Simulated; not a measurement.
# TlBr2: which structure is lowest, part 2 of 4

2 trial structures of TlBr2 are relaxed, then compared.

DFT PBE, scalar-relativistic, plane waves, PAW.

**4. The relaxation (candidate A)**

input.yaml

```yaml
crystal:
  lattice:
    - [6.9256500475, 0.0, 0.0]
    - [0.0, 7.0883992138, 0.0]
    - [0.0, 0.0, 4.6100915561]
  atoms:
    - { symbol: Tl, position: [0.5, 0.5, 0.5] }
    - { symbol: Tl, position: [0.0, 0.0, 0.0] }
    - { symbol: Br, position: [0.2054530546, 0.8075568151, 0.5] }
    - { symbol: Br, position: [0.7054530546, 0.6924431849, 0.0] }
    - { symbol: Br, position: [0.7945469454, 0.1924431849, 0.5] }
    - { symbol: Br, position: [0.2945469454, 0.3075568151, 0.0] }
basis:
  ecutwfc: 420
kpoints:
  mp_grid: { grid: [6, 6, 8] }
hamiltonian:
  xc: pbe
scf:
  occupations: { method: gaussian, width: 0.1 }
output:
  forces: true
  stress: true
  eigenvalues: true
relax:
  adjacent_minimum: "off"
  f_tol: 0.01
  max_steps: 80
  cell: { stress_tol: 0.05 }
```

The run is started by

```sh
dft run input.yaml --threads 1 --pin off --max-ram 2560MiB --backend cpu --events-out ev --progress --plain --runs-dir out
```

What it wrote:

```text
Warning: RAYON_NUM_THREADS=1 ignored (pool sized by the plan → 1); use --threads N
Engine: dft, x86_64-unknown-linux-gnu
Pseudopotentials: kind: paw
Pseudopotential: Tl, paw, valence charge 13, recommended cutoff 420 eV (normal), Tl.paw
Pseudopotential: Br, paw, valence charge 7, recommended cutoff 420 eV (normal), Br.paw
Functional definition: PBE
  parameter kappa = 0.804
  parameter beta = 0.06672455060314922
  exchange = pbe_x(kappa = kappa, mu = beta*pi^2/3)
  correlation = pbe_c(beta = beta)
Crystal: 6 atoms, lattice volume = 226.318 Å³
Basis set: ecut = 420 eV, 4435 PW (Γ), exchange–correlation on 96×96×64 points (8 copies of the dense FFT grid, shifted against one another)
Bands: 33, of which v1, the nominal top of the filled ones, is band 27 counted from 1 (26 counted from 0)
Symmetry: 8 space group operations
Space group: Pnnm (ITA 58), of the structure as read, at distance tolerance 6.1e-5 Å
k-points: 80 of 288
Non-local potential: Tl, projectors of the file, l = 0: 2, l = 1: 2, l = 2: 2, l = 3: 1
Non-local potential: Br, projectors of the file, l = 0: 2, l = 1: 2, l = 2: 2
PAW form: soft (Blöchl's): semilocal exchange-correlation on the pseudo side does not see the compensation charge
PAW one-centre angular grid: Tl, 590 points (default); XC on 64 Gauss nodes
PAW one-centre angular grid: Br, 110 points (default); XC on 64 Gauss nodes
Initial density: superposition of atomic densities (neutral atoms: chi_scale 0, normalization atom), corrected by the library's trained network
Initial wavefunctions: pseudopotential atomic-orbital guess
Functional: x = pbe(κ = 0.804, μ = 0.2195149727645171), c = pbe(β = 0.06672455060314922)
SCF iter   1: F=—  HF=-34024.287661 eV  |F-HF|=—  |Δ(HF+E_count)|=         —  Δρ=1.53e-3  dr2=5.56e-3  ethr=1.77e-3  ⟨swp⟩=6.2  Hψ=11441  notcnv=0  defer=51
preconditioner: auto → LDOS  [metal: Δε(μ)=0.039 eV  Ē_g=11.305 eV  σ=0.100 eV  W_gap=0.22  n_scr=38 (ndim 8)  ℏωp=18.1 eV  f_vac=0.128  D(μ)=3.70/eV (n_scr^D=18)  β→1.0]
SCF iter   2: F=—  HF=-34024.285048 eV  |F-HF|=—  |Δ(HF+E_count)|=   2.61e-3  Δρ=5.70e-4  dr2=9.85e-4  ethr=1.03e-5  ⟨swp⟩=2.1  Hψ=5551  notcnv=0  defer=60
SCF iter   3: F=—  HF=-34024.284788 eV  |F-HF|=—  |Δ(HF+E_count)|=   2.60e-4  Δρ=2.98e-4  dr2=1.89e-4  ethr=1.82e-6  ⟨swp⟩=2.3  Hψ=4498  notcnv=0  defer=60
SCF iter   4: F=—  HF=-34024.284750 eV  |F-HF|=—  |Δ(HF+E_count)|=   3.80e-5  Δρ=1.02e-4  dr2=4.67e-5  ethr=3.49e-7  ⟨swp⟩=2.1  Hψ=4365  notcnv=0  defer=60
SCF iter   5: F=—  HF=-34024.284850 eV  |F-HF|=—  |Δ(HF+E_count)|=   9.93e-5  Δρ=2.75e-5  dr2=2.19e-6  ethr=8.64e-8  ⟨swp⟩=2.6  Hψ=4520  notcnv=0  defer=60
SCF iter   6: F=-34024.284849 eV  HF=-34024.284849 eV  |F-HF|=2.44e-9  |Δ(HF+E_count)|=   5.56e-7  Δρ=3.96e-6  dr2=3.22e-8  ethr=1.85e-10  ⟨swp⟩=9.6  Hψ=14923  notcnv=0
SCF 1 converged in 6 iterations: F = -34024.284849 eV  dr2 = 3.22e-8
relax step   1: F+E_penalty+E_count = -34024.28484896 eV  Δ(F+E_penalty+E_count) = +0.000e0 eV  max|allowed force component| = 2.470e-2 eV/Å  Δτ_max = 0.0000 Å  P = -0.101 GPa  Ω = 226.318 Å³  (6 SCF iters, dr2 threshold 1.00e-7 eV, accepted)
Crystal: 6 atoms, lattice volume = 225.531 Å³
Basis set: ecut = 420 eV, 4415 PW (Γ), exchange–correlation on 96×96×64 points (8 copies of the dense FFT grid, shifted against one another)
Initial density: handed on by an earlier stage of this run
Initial wavefunctions: those handed on with the density
iter 1 solved again at ethr=4.29e-7 eV; its pass at ethr=3.10e-3 eV (dr2=2.32e-4 eV) is discarded
SCF iter   1: F=—  HF=-34024.286740 eV  |F-HF|=—  |Δ(HF+E_count)|=         —  Δρ=4.09e-4  dr2=1.99e-4  ethr=4.29e-7  ⟨swp⟩=3.0  Hψ=14826  notcnv=0
preconditioner: auto → LDOS  [metal: Δε(μ)=0.019 eV  Ē_g=11.323 eV  σ=0.100 eV  W_gap=0.11  n_scr=38 (ndim 8)  ℏωp=18.2 eV  f_vac=0.129  D(μ)=3.83/eV (n_scr^D=18)  β→1.0]
SCF iter   2: F=—  HF=-34024.286703 eV  |F-HF|=—  |Δ(HF+E_count)|=   3.69e-5  Δρ=1.08e-4  dr2=2.14e-5  ethr=3.68e-7  ⟨swp⟩=2.0  Hψ=4808  notcnv=0
SCF iter   3: F=—  HF=-34024.286798 eV  |F-HF|=—  |Δ(HF+E_count)|=   9.51e-5  Δρ=1.98e-5  dr2=1.52e-6  ethr=3.96e-8  ⟨swp⟩=2.0  Hψ=4810  notcnv=0
SCF iter   4: F=—  HF=-34024.286798 eV  |F-HF|=—  |Δ(HF+E_count)|=   3.66e-7  Δρ=9.53e-6  dr2=2.29e-7  ethr=2.82e-9  ⟨swp⟩=2.0  Hψ=4532  notcnv=0
SCF iter   5: F=-34024.286798 eV  HF=-34024.286798 eV  |F-HF|=3.11e-8  |Δ(HF+E_count)|=   3.79e-8  Δρ=3.26e-6  dr2=4.02e-8  ethr=8.70e-11  ⟨swp⟩=6.6  Hψ=11808  notcnv=0
SCF 2 converged in 5 iterations: F = -34024.286798 eV  dr2 = 4.02e-8
relax step   2: F+E_penalty+E_count = -34024.28679797 eV  Δ(F+E_penalty+E_count) = -1.949e-3 eV  max|allowed force component| = 1.363e-2 eV/Å  Δτ_max = 0.0110 Å  P = -0.044 GPa  Ω = 225.531 Å³  energy of the carried Pulay correction = +9.121e-5 eV  (5 SCF iters, dr2 threshold 4.70e-8 eV, accepted)
Crystal: 6 atoms, lattice volume = 224.673 Å³
Basis set: ecut = 420 eV, 4387 PW (Γ), exchange–correlation on 96×96×64 points (8 copies of the dense FFT grid, shifted against one another)
iter 1 solved again at ethr=2.27e-6 eV; its pass at ethr=3.10e-3 eV (dr2=1.23e-3 eV) is discarded
SCF iter   1: F=—  HF=-34024.288737 eV  |F-HF|=—  |Δ(HF+E_count)|=         —  Δρ=8.97e-4  dr2=1.13e-3  ethr=2.27e-6  ⟨swp⟩=2.1  Hψ=15331  notcnv=0
preconditioner: auto → LDOS  [metal: Δε(μ)=0.041 eV  Ē_g=11.353 eV  σ=0.100 eV  W_gap=0.22  n_scr=38 (ndim 8)  ℏωp=18.2 eV  f_vac=0.127  D(μ)=4.18/eV (n_scr^D=22)  β→1.0]
SCF iter   2: F=—  HF=-34024.288499 eV  |F-HF|=—  |Δ(HF+E_count)|=   2.38e-4  Δρ=3.22e-4  dr2=2.93e-4  ethr=2.10e-6  ⟨swp⟩=2.0  Hψ=4813  notcnv=0
SCF iter   3: F=—  HF=-34024.288383 eV  |F-HF|=—  |Δ(HF+E_count)|=   1.16e-4  Δρ=4.97e-5  dr2=6.74e-6  ethr=5.42e-7  ⟨swp⟩=2.0  Hψ=4811  notcnv=0
SCF iter   4: F=—  HF=-34024.288491 eV  |F-HF|=—  |Δ(HF+E_count)|=   1.08e-4  Δρ=1.16e-5  dr2=3.32e-7  ethr=1.25e-8  ⟨swp⟩=2.0  Hψ=4739  notcnv=0
SCF iter   5: F=—  HF=-34024.288491 eV  |F-HF|=—  |Δ(HF+E_count)|=   1.16e-7  Δρ=3.83e-6  dr2=5.18e-8  ethr=6.16e-10  ⟨swp⟩=2.5  Hψ=4380  notcnv=0
SCF iter   6: F=-34024.288491 eV  HF=-34024.288491 eV  |F-HF|=3.38e-9  |Δ(HF+E_count)|=   8.37e-9  Δρ=1.32e-6  dr2=5.26e-9  ethr=3.58e-11  ⟨swp⟩=5.4  Hψ=10381  notcnv=0
SCF 3 converged in 6 iterations: F = -34024.288491 eV  dr2 = 5.26e-9
relax step   3: F+E_penalty+E_count = -34024.28849104 eV  Δ(F+E_penalty+E_count) = -1.693e-3 eV  max|allowed force component| = 5.275e-3 eV/Å  Δτ_max = 0.0259 Å  P = +0.014 GPa  Ω = 224.673 Å³  energy of the carried Pulay correction = +1.913e-4 eV  (6 SCF iters, dr2 threshold 1.93e-8 eV, accepted)
Crystal: 6 atoms, lattice volume = 225.035 Å³
Basis set: ecut = 420 eV, 4399 PW (Γ), exchange–correlation on 96×96×64 points (8 copies of the dense FFT grid, shifted against one another)
iter 1 solved again at ethr=9.70e-7 eV; its pass at ethr=3.10e-3 eV (dr2=5.24e-4 eV) is discarded
SCF iter   1: F=—  HF=-34024.289057 eV  |F-HF|=—  |Δ(HF+E_count)|=         —  Δρ=5.30e-4  dr2=5.24e-4  ethr=9.70e-7  ⟨swp⟩=2.1  Hψ=15596  notcnv=0
preconditioner: auto → LDOS  [metal: Δε(μ)=0.037 eV  Ē_g=11.350 eV  σ=0.100 eV  W_gap=0.20  n_scr=38 (ndim 8)  ℏωp=18.2 eV  f_vac=0.127  D(μ)=4.34/eV (n_scr^D=22)  β→1.0]
SCF iter   2: F=—  HF=-34024.288963 eV  |F-HF|=—  |Δ(HF+E_count)|=   9.41e-5  Δρ=2.46e-4  dr2=1.92e-4  ethr=9.69e-7  ⟨swp⟩=2.0  Hψ=4818  notcnv=0
SCF iter   3: F=—  HF=-34024.288886 eV  |F-HF|=—  |Δ(HF+E_count)|=   7.69e-5  Δρ=3.33e-5  dr2=2.96e-6  ethr=3.55e-7  ⟨swp⟩=2.0  Hψ=4793  notcnv=0
SCF iter   4: F=—  HF=-34024.289007 eV  |F-HF|=—  |Δ(HF+E_count)|=   1.21e-4  Δρ=1.12e-5  dr2=4.70e-7  ethr=5.48e-9  ⟨swp⟩=2.0  Hψ=3944  notcnv=0
SCF iter   5: F=—  HF=-34024.289006 eV  |F-HF|=—  |Δ(HF+E_count)|=   8.29e-8  Δρ=3.48e-6  dr2=4.32e-8  ethr=8.71e-10  ⟨swp⟩=2.3  Hψ=3905  notcnv=0
SCF iter   6: F=-34024.289006 eV  HF=-34024.289006 eV  |F-HF|=2.41e-9  |Δ(HF+E_count)|=   1.10e-8  Δρ=1.26e-6  dr2=4.34e-9  ethr=1.90e-11  ⟨swp⟩=6.0  Hψ=11901  notcnv=0
SCF 4 converged in 6 iterations: F = -34024.289006 eV  dr2 = 4.34e-9
relax step   4: F+E_penalty+E_count = -34024.28900645 eV  Δ(F+E_penalty+E_count) = -5.154e-4 eV  max|allowed force component| = 1.468e-3 eV/Å  Δτ_max = 0.0158 Å  P = -0.018 GPa  Ω = 225.035 Å³  energy of the carried Pulay correction = +1.490e-4 eV  (6 SCF iters, dr2 threshold 1.03e-8 eV, accepted)
Crystal: 6 atoms, lattice volume = 224.845 Å³
Basis set: ecut = 420 eV, 4383 PW (Γ), exchange–correlation on 96×96×64 points (8 copies of the dense FFT grid, shifted against one another)
iter 1 solved again at ethr=1.08e-6 eV; its pass at ethr=3.10e-3 eV (dr2=5.81e-4 eV) is discarded
SCF iter   1: F=—  HF=-34024.289212 eV  |F-HF|=—  |Δ(HF+E_count)|=         —  Δρ=5.26e-4  dr2=5.16e-4  ethr=1.08e-6  ⟨swp⟩=3.0  Hψ=13862  notcnv=0
preconditioner: auto → LDOS  [metal: Δε(μ)=0.016 eV  Ē_g=11.348 eV  σ=0.100 eV  W_gap=0.09  n_scr=38 (ndim 8)  ℏωp=18.2 eV  f_vac=0.126  D(μ)=4.39/eV (n_scr^D=30)  β→1.0]
SCF iter   2: F=—  HF=-34024.289107 eV  |F-HF|=—  |Δ(HF+E_count)|=   1.06e-4  Δρ=2.60e-4  dr2=2.16e-4  ethr=9.56e-7  ⟨swp⟩=2.0  Hψ=4822  notcnv=0
SCF iter   3: F=—  HF=-34024.289018 eV  |F-HF|=—  |Δ(HF+E_count)|=   8.91e-5  Δρ=2.47e-5  dr2=1.03e-6  ethr=4.00e-7  ⟨swp⟩=2.0  Hψ=4791  notcnv=0
SCF iter   4: F=—  HF=-34024.289135 eV  |F-HF|=—  |Δ(HF+E_count)|=   1.17e-4  Δρ=4.65e-6  dr2=5.96e-8  ethr=1.90e-9  ⟨swp⟩=2.0  Hψ=4805  notcnv=0
SCF iter   5: F=—  HF=-34024.289135 eV  |F-HF|=—  |Δ(HF+E_count)|=   1.73e-8  Δρ=1.62e-6  dr2=1.03e-8  ethr=1.10e-10  ⟨swp⟩=2.2  Hψ=4042  notcnv=0
SCF iter   6: F=—  HF=-34024.289135 eV  |F-HF|=—  |Δ(HF+E_count)|=   3.23e-9  Δρ=6.63e-7  dr2=1.08e-9  ethr=1.90e-11  ⟨swp⟩=3.0  Hψ=4647  notcnv=0
SCF iter   7: F=—  HF=-34024.289135 eV  |F-HF|=—  |Δ(HF+E_count)|=  1.75e-10  Δρ=1.62e-7  dr2=6.86e-11  ethr=1.99e-12  ⟨swp⟩=2.2  Hψ=4079  notcnv=0
SCF iter   8: F=-34024.289135 eV  HF=-34024.289135 eV  |F-HF|=7.28e-12  |Δ(HF+E_count)|=  2.91e-11  Δρ=3.90e-8  dr2=2.43e-12  ethr=1.00e-12  ⟨swp⟩=4.3  Hψ=9532  notcnv=0
SCF 5 converged in 8 iterations: F = -34024.289135 eV  dr2 = 2.43e-12
relax step   5: F+E_penalty+E_count = -34024.28913486 eV  Δ(F+E_penalty+E_count) = -1.284e-4 eV  max|allowed force component| = 1.331e-3 eV/Å  Δτ_max = 0.0171 Å  P = -0.000 GPa  Ω = 224.845 Å³  energy of the carried Pulay correction = +1.712e-4 eV  (8 SCF iters, accepted)
Initial wavefunctions: pseudopotential atomic-orbital guess (no wavefunctions were taken with the density)
iter 1 solved again at ethr=8.65e-8 eV; its pass at ethr=3.10e-3 eV (dr2=4.67e-5 eV) is discarded
SCF iter   1: F=—  HF=-34024.288819 eV  |F-HF|=—  |Δ(HF+E_count)|=         —  Δρ=2.22e-5  dr2=1.38e-7  ethr=8.65e-8  ⟨swp⟩=4.3  Hψ=21559  notcnv=0
SCF iter   2: F=—  HF=-34024.288943 eV  |F-HF|=—  |Δ(HF+E_count)|=   1.24e-4  Δρ=2.09e-6  dr2=6.12e-9  ethr=2.56e-10  ⟨swp⟩=2.9  Hψ=5421  notcnv=0
SCF iter   3: F=—  HF=-34024.288943 eV  |F-HF|=—  |Δ(HF+E_count)|=  6.26e-10  Δρ=7.81e-7  dr2=9.16e-10  ethr=1.13e-11  ⟨swp⟩=2.2  Hψ=4875  notcnv=0
SCF iter   4: F=—  HF=-34024.288943 eV  |F-HF|=—  |Δ(HF+E_count)|=  1.60e-10  Δρ=1.34e-7  dr2=8.84e-11  ethr=1.70e-12  ⟨swp⟩=2.1  Hψ=4364  notcnv=0
SCF iter   5: F=-34024.288943 eV  HF=-34024.288943 eV  |F-HF|=3.64e-11  |Δ(HF+E_count)|=  3.64e-11  Δρ=7.52e-8  dr2=2.42e-11  ethr=1.00e-12  ⟨swp⟩=5.7  Hψ=10849  notcnv=0
SCF 6 converged in 5 iterations: F = -34024.288943 eV  dr2 = 2.42e-11
relax step   6: F+E_penalty+E_count = -34024.28894335 eV  Δ(F+E_penalty+E_count) = +1.915e-4 eV  max|allowed force component| = 1.335e-3 eV/Å  Δτ_max = 0.0000 Å  P = -0.000 GPa  Ω = 224.845 Å³  stress off target by 5.39e-3 GPa  SCF on the basis re-selected at this cell (its energy is not comparable with the rows above)  (5 SCF iters)
basis re-selected at this cell: Δ(F+E_penalty+E_count) = +1.915e-4 eV, ΔP = -0.000 GPa vs the last step (what re-selecting the basis moved, of the pressure what is left beyond the Pulay correction that the steps carried, after the strain that the cell walked since its last selection, with what the two solves' SCF thresholds leave and, on support functions, any second-order correction that the steps lacked; it is no measure of the basis error at this ecutwfc). This SCF's stress stands 5.39e-3 GPa from its target on what of the cell is left free (relax.cell.stress_tol is 5.00e-2 GPa) and its largest allowed force component is 1.34e-3 eV/Å (relax.f_tol is 1.00e-2 eV/Å): within both
SCF converged after 5 iterations
Free energy (F): -34024.288943 eV
Harris-Foulkes:  -34024.288943 eV  (|F-HF|=3.64e-11)
Internal energy: -34024.266993 eV  (E = F + TS)
E sigma→0 (E₀):  -34024.277968 eV
Entropy (-TS):   -0.021950 eV (-3.658 meV/atom)
Fermi energy:    2.579494 eV
--- Per-component energies (eV) ---
  E_band       = -239.425800
  E_kinetic    = 1197.692489
  E_local      = -3671.344613  (includes V_loc(G=0)·N_el)
  E_nonlocal   = 917.287532
  E_hartree    = 1303.115000
  E_xc         = -1512.737453
  E_vxc        = -689.804740  (∫ρ·V_xc dr)
  E_paw        = -29320.114373  (= ΣΔE_a)
  E_vpaw       = -599.486670  (= ΣTr[D̂ρ^β])
  E_aug_tail   = 0.000069  (compensation charges beyond the density's cutoff)
  E_ewald      = -2938.165644
  E_smearing   = -0.021950  (= −TS)
  E_closure    = 0.000000  (closes the sum)
  Σ components = -34024.288943   (vs F -34024.288943, Δ=0.00e0)
--- Forces (eV/Å), atoms counted from 1 ---
  atom   1  Tl     0.00000000     0.00000000     0.00000000
  atom   2  Tl    -0.00000000    -0.00000000     0.00000000
  atom   3  Br     0.00030799    -0.00133547     0.00000000
  atom   4  Br     0.00030799     0.00133547     0.00000000
  atom   5  Br    -0.00030799     0.00133547    -0.00000000
  atom   6  Br    -0.00030799    -0.00133547    -0.00000000
  max |Σ_I F_I| component: 6.94e-18 eV/Å
--- Stress (GPa, compression-positive) ---
       -0.003752      -0.000000      -0.000000
       -0.000000      -0.002738      -0.000000
       -0.000000      -0.000000       0.005394
  P = ⅓ Tr σ = -0.0004 GPa (-0.004 kbar)
--- Band table (eV; the first three rows and the last of 80) ---
  k-point 0: bands = ["-11.6207", "-11.3358", "-11.2785", "-11.2783", "-7.9202", "-7.8446", "-7.8445", "-7.7947", "-7.7686", "-7.7631", "-7.7498", "-7.7498", "-7.7467", "-7.5892", "-3.5565", "-1.1008", "-0.2129", "-0.2028", "0.1208", "0.4145", "0.9669", "1.0444", "1.1628", "1.1632", "1.3942", "1.3944", "1.7094", "3.4655", "6.1826", "6.1878", "7.1187", "8.2499", "8.7912"]
  k-point 1: bands = ["-11.5950", "-11.3301", "-11.2834", "-11.2832", "-7.9117", "-7.8225", "-7.8224", "-7.7876", "-7.7657", "-7.7617", "-7.7524", "-7.7524", "-7.7467", "-7.6071", "-3.5240", "-1.3427", "-0.1566", "-0.1472", "0.0302", "0.4612", "0.6763", "0.9403", "0.9418", "1.3935", "1.3944", "1.4606", "1.6598", "3.5072", "6.5172", "6.5230", "6.9600", "8.6166", "8.7930"]
  k-point 2: bands = ["-11.5272", "-11.3210", "-11.2952", "-11.2950", "-7.8878", "-7.7730", "-7.7729", "-7.7710", "-7.7583", "-7.7574", "-7.7539", "-7.7538", "-7.7468", "-7.6556", "-3.4192", "-1.8772", "-0.1231", "-0.0153", "-0.0096", "0.4457", "0.5234", "0.5280", "0.5958", "1.3316", "1.3341", "1.5170", "1.8929", "3.4584", "6.9690", "7.2735", "7.2803", "8.7842", "8.7998"]
  k-point 79: bands = ["-11.3585", "-11.3585", "-11.3199", "-11.3199", "-7.7935", "-7.7935", "-7.7718", "-7.7718", "-7.7495", "-7.7495", "-7.7401", "-7.7401", "-7.6849", "-7.6849", "-3.0235", "-3.0235", "-0.3326", "-0.3326", "0.3996", "0.3996", "0.4702", "0.4702", "1.2900", "1.2900", "1.3246", "1.3246", "2.2025", "2.2025", "7.7988", "7.7988", "8.2034", "8.2034", "8.3106"]
--- Relaxed structure (5 steps of the walk, 5 accepted, 1 SCFs on fresh bases) ---
  F+E_penalty+E_count = -34024.28894335 eV   max|allowed force component| = 1.335e-3 eV/Å   (the final SCF, on the basis selected at the relaxed cell)
  cell:  # Å, volume = 224.8447 Å³
    - [7.045785552656379, -2.1230816078890192e-32, 6.178052493689278e-19]
    - [-2.1505711370559778e-32, 7.055926159750269, 1.1648926649162683e-32]
    - [4.1124497251461004e-19, 7.576127805891998e-33, 4.522714460743818]
  atoms:
    - { symbol: Tl, position: [0.49999999999999994, 0.49999999999999994, 0.49999999999999994] }
    - { symbol: Tl, position: [7.827439771353088e-20, 1.6315140872235037e-19, 0.0] }
    - { symbol: Br, position: [0.20326374396293642, 0.7988260022020067, 0.49999999999999994] }
    - { symbol: Br, position: [0.7032637439629363, 0.7011739977979929, 1.8257386676685497e-19] }
    - { symbol: Br, position: [0.7967362560370636, 0.20117399779799297, 0.49999999999999994] }
    - { symbol: Br, position: [0.29673625603706355, 0.2988260022020069, -1.8257386676685495e-19] }
```

Run time: 1.7 min. Hardware: 1 thread of Intel Xeon 6975P-C (Granite Rapids), shared host; peak memory 0.77 GiB.

Step by step:

| step | E - E(step 1) (eV/cell) | largest force component (eV/Å) | pressure (GPa) | volume (Å³) |
| --- | --- | --- | --- | --- |
| 1 | 0.0000 | 0.0247 | -0.10 | 226.32 |
| 2 | -0.0019 | 0.0136 | -0.04 | 225.53 |
| 3 | -0.0036 | 0.0053 | 0.01 | 224.67 |
| 4 | -0.0042 | 0.0015 | -0.02 | 225.04 |
| 5 | -0.0043 | 0.0013 | 0.00 | 224.84 |
| 6 | -0.0041 | 0.0013 | 0.00 | 224.84 |

Step 1 is the start. Step 6 repeats the geometry before it on a plane-wave basis chosen anew for that cell, so its energy need not be comparable with the rows above.

|  | before | after | change |
| --- | --- | --- | --- |
| a (Å) | 6.926 | 7.046 | +1.7 % |
| b (Å) | 7.088 | 7.056 | -0.5 % |
| c (Å) | 4.610 | 4.523 | -1.9 % |
| volume (Å³/atom) | 37.72 | 37.47 | -0.7 % |
| shortest distance (Å) | 2.986 | 2.969 | -0.5 % |
| space group (0.01 Å) | Pnnm | Pnnm | same |

Forces and stress were held to the start's 8 operations: a distortion of lower symmetry was not tested.

(Continued in part 3 of 4.)
